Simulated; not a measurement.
# TiO2: the cost of one run

Program: an electronic-structure code. Level of theory: DFT r2SCAN, scalar-relativistic, plane waves, PAW. These are calculated values, not measurements.

1 further run of the same task is left out (set aside as unsound or not needed).

### Step 1. The starting structure

The structure is tetragonal, space group P4_2/mnm (No. 136). The conventional cell has a = 4.838 Å, b = 4.838 Å, c = 3.220 Å, α = 90.00°, β = 90.00°, γ = 90.00°. Hf (site symmetry mmm) is surrounded by 6 O at 2.09 Å. O (site symmetry m2m) is surrounded by 3 Hf at 2.09 Å.

Coordinates:

```cif
data_structure
_symmetry_space_group_name_H-M 'P4_2/mnm'
_symmetry_Int_Tables_number 136
_cell_length_a 4.8382
_cell_length_b 4.8382
_cell_length_c 3.2203
_cell_angle_alpha 90.000
_cell_angle_beta 90.000
_cell_angle_gamma 90.000
_cell_volume 75.38
loop_
_atom_site_label
_atom_site_type_symbol
_atom_site_symmetry_multiplicity
_atom_site_Wyckoff_symbol
_atom_site_fract_x
_atom_site_fract_y
_atom_site_fract_z
_atom_site_occupancy
Hf1 Hf 2 a 0.00000 0.00000 0.00000 1
O1 O 4 f 0.19492 0.80508 0.50000 1
```

It goes back to an entry of the Materials Project, which need not be the stable form.

It is the result of an earlier relaxation at this level (volume 12.56 Å³/atom; gap on the mesh: 4.53 eV).

(A quick probe on a coarse mesh, which set the mesh and smearing, is not shown.)

### Step 3. A loose first relaxation (TiO2, the other end member)

input.yaml reads:

```yaml
crystal:
  lattice:
    - [4.6856117975, 0.0, 0.0]
    - [0.0, 4.6856117975, 0.0]
    - [0.0, 0.0, 3.1187815398]
  atoms:
    - { symbol: Ti, position: [0.0, 0.0, 0.0] }
    - { symbol: Ti, position: [0.5, 0.5, 0.5] }
    - { symbol: O, position: [0.1949191829, 0.8050808171, 0.5] }
    - { symbol: O, position: [0.3050808171, 0.3050808171, 0.0] }
    - { symbol: O, position: [0.6949191829, 0.6949191829, 0.0] }
    - { symbol: O, position: [0.8050808171, 0.1949191829, 0.5] }
basis:
  ecutwfc: 500
kpoints:
  mp_grid: { grid: [4, 4, 6] }
hamiltonian:
  xc: r2scan
scf:
  occupations: { method: gaussian, width: 0.1 }
output:
  forces: true
  stress: true
  eigenvalues: true
relax:
  adjacent_minimum: "off"
  f_tol: 0.05
  max_steps: 60
  cell: { stress_tol: 0.5 }
```

Run with:

```bash
$ dft run input.yaml --threads 2 --pin off --max-ram 5120MiB --backend cpu --events-out ev --progress --plain --runs-dir out
```

What time and memory should one allow on 2 threads of Intel Xeon Platinum 8259CL at 2.50GHz (Skylake/Cascade Lake), shared host?

About 18 s, with a peak of 0.55 GiB.
